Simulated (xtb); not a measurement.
# GFN1-xTB run of ZnH2O2 (Zn(OH)2)

Aim: the vertical ionisation energy of ZnH2O2 (Zn(OH)2) at GFN1-xTB, from 2 runs. 

The calculation is run with xtb 6.7.1.

11 further runs of the same task are left out: 11 set aside as unsound or not needed.

## 1. The structure to begin with

ZnH2O2: 5 atoms, total charge 0, spin state singlet. SMILES: `[OH][Zn][OH]`. The shape comes from GFN2-xTB, which is rough for such elements, and wasn't checked as a minimum.

Bond lengths: Zn1–O2 1.707 Å, Zn1–O4 1.706 Å, O2–H3 0.955 Å, O4–H5 0.955 Å. Angles: O2–Zn1–O4 144.5°, Zn1–O2–H3 123.5°, Zn1–O4–H5 123.7°.

## 2. Energy and forces at GFN1-xTB

File start.xyz:

```xyz
5
Zn(OH)2
Zn     0.15118000     0.09336000    -0.00767000
O     -0.46970000     0.24223000     1.57529000
H     -0.04726000     0.75581000     2.26059000
O     -0.11055000    -0.60509000    -1.54206000
H      0.47633000    -0.48631000    -2.28615000
```

Started as:

```sh
xtb --gfn1 --grad --uhf 0 --json -- start.xyz > start.out 2> xtb.err
```

Standard output:

```text
* xtb version 6.7.1
[...]
[WARNING] Please study the warnings concerning your input carefully
-1- prog_main_parseArguments: The use of '--gfn1' is discouraged, please use '--gfn 1' next time
########################################################################
[...]
          :  # basis functions                  16          :
[...]
          :  # electrons                        16          :
[...]
          :  Hamiltonian                  GFN1-xTB          :
[...]
          :  net charge                          0          :
          :  unpaired electrons                  0          :
[...]
   *** convergence criteria satisfied after 8 iterations ***
[...]
         ::                     SUMMARY                     ::
         :::::::::::::::::::::::::::::::::::::::::::::::::::::
         :: total energy             -11.243101696050 Eh    ::
         :: gradient norm              0.007129160765 Eh/a0 ::
         :: HOMO-LUMO gap              5.004070641848 eV    ::
         ::.................................................::
         :: SCC energy               -11.296763384247 Eh    ::
         :: -> electrostatic           0.129632136451 Eh    ::
         :: repulsion energy           0.054421902337 Eh    ::
         :: dispersion energy         -0.000760214140 Eh    ::
         :: halogen bond corr.         0.000000000000 Eh    ::
         :: add. restraining           0.000000000000 Eh    ::
         :: total charge               0.000000000000 e     ::
         :::::::::::::::::::::::::::::::::::::::::::::::::::::
[...]
         8        2.0000           -0.4526305             -12.3167 (HOMO)
         9                         -0.2687343              -7.3126 (LUMO)
[...]
     #   Z sym  total        # sym  WBO       # sym  WBO       # sym  WBO
 ---------------------------------------------------------------------------
     1  30 Zn   1.991 --     4 O    0.976     2 O    0.976
     2   8 O    1.974 --     1 Zn   0.976     3 H    0.874     4 O    0.120
     3   1 H    0.897 --     2 O    0.874
     4   8 O    1.974 --     1 Zn   0.976     5 H    0.874     2 O    0.120
     5   1 H    0.897 --     4 O    0.874
 ---------------------------------------------------------------------------
[...]
          | TOTAL ENERGY              -11.243101696050 Eh   |
          | GRADIENT NORM               0.007129160765 Eh/α |
          | HOMO-LUMO GAP               5.004070641848 eV   |
           -------------------------------------------------
[...]
```

Standard error:

```text
normal termination of xtb
```

Wall time 0.021 s (1 thread of AMD EPYC 9R45 (Zen 5), shared host).

## 3. The doublet cation

File in.coord:

```
$coord angs
     0.1511800     0.0933600    -0.0076700  Zn
    -0.4697000     0.2422300     1.5752900  O
    -0.0472600     0.7558100     2.2605900  H
    -0.1105500    -0.6050900    -1.5420600  O
     0.4763300    -0.4863100    -2.2861500  H
$end
```

Started as:

```sh
xtb in.coord --grad --chrg 1 --uhf 1 --gfn1 -P 1 > out.txt 2> xtb.err
```

Standard output:

```text
* xtb version 6.7.1
[...]
[WARNING] Please study the warnings concerning your input carefully
-1- prog_main_parseArguments: The use of '--gfn1' is discouraged, please use '--gfn 1' next time
########################################################################
[...]
          :  # basis functions                  16          :
[...]
          :  # electrons                        15          :
[...]
          :  Hamiltonian                  GFN1-xTB          :
[...]
          :  net charge                          1          :
          :  unpaired electrons                  1          :
[...]
   *** convergence criteria satisfied after 13 iterations ***
[...]
         ::                     SUMMARY                     ::
         :::::::::::::::::::::::::::::::::::::::::::::::::::::
         :: total energy             -10.635991063421 Eh    ::
         :: gradient norm              0.023097715218 Eh/a0 ::
         :: HOMO-LUMO gap              5.895640752744 eV    ::
         ::.................................................::
         :: SCC energy               -10.689652751618 Eh    ::
         :: -> electrostatic           0.168129044208 Eh    ::
         :: repulsion energy           0.054421902337 Eh    ::
         :: dispersion energy         -0.000760214140 Eh    ::
         :: halogen bond corr.         0.000000000000 Eh    ::
         :: add. restraining           0.000000000000 Eh    ::
         :: total charge               1.000000000000 e     ::
         :::::::::::::::::::::::::::::::::::::::::::::::::::::
[...]
         8        1.4633           -0.7652898             -20.8246 (HOMO)
         9                         -0.5486290             -14.9290 (LUMO)
[...]
     #   Z sym  total        # sym  WBO       # sym  WBO       # sym  WBO
 ---------------------------------------------------------------------------
     1  30 Zn   1.694 --     4 O    0.832     2 O    0.831
     2   8 O    1.808 --     1 Zn   0.831     3 H    0.795     4 O    0.179
     3   1 H    0.813 --     2 O    0.795
     4   8 O    1.808 --     1 Zn   0.832     5 H    0.795     2 O    0.179
     5   1 H    0.813 --     4 O    0.795
 ---------------------------------------------------------------------------
[...]
          | TOTAL ENERGY              -10.635991063421 Eh   |
          | GRADIENT NORM               0.023097715218 Eh/α |
          | HOMO-LUMO GAP               5.895640752744 eV   |
           -------------------------------------------------
[...]
```

Standard error:

```text
normal termination of xtb
```

Wall time 0.021 s (1 thread of AMD EPYC 9R45 (Zen 5), shared host).

## 4. Results

At GFN1-xTB:

```
                                          quantity         value
                      singlet ZnH2O2: total energy  -11.24310 Eh
                     singlet ZnH2O2: dipole moment        5.24 D
                       singlet ZnH2O2: HOMO energy     -12.32 eV
                       singlet ZnH2O2: LUMO energy      -7.31 eV
                     singlet ZnH2O2: HOMO–LUMO gap       5.00 eV
                 singlet ZnH2O2: dispersion energy  -2.00 kJ/mol
          singlet ZnH2O2: largest force on an atom    0.253 eV/Å
                      doublet cation: total energy  -10.63599 Eh
       doublet cation: HOMO energy (partly filled)     -20.82 eV
                       doublet cation: LUMO energy     -14.93 eV
                 doublet cation: dispersion energy  -2.00 kJ/mol
          doublet cation: largest force on an atom    0.761 eV/Å
vertical ionisation energy (to the doublet cation)     16.520 eV
```

In words: The vertical ionisation energy comes to 16.52 eV (1594 kJ/mol). The largest force (singlet ZnH2O2) is 0.25 eV/Å: the shape isn't a stationary point for this species at this level. xTB total energies overstate such differences by several eV unless an empirical shift is taken off; none is applied here. Mulliken charges (doublet cation) run from -0.42 on O4 to +0.96 on Zn1.
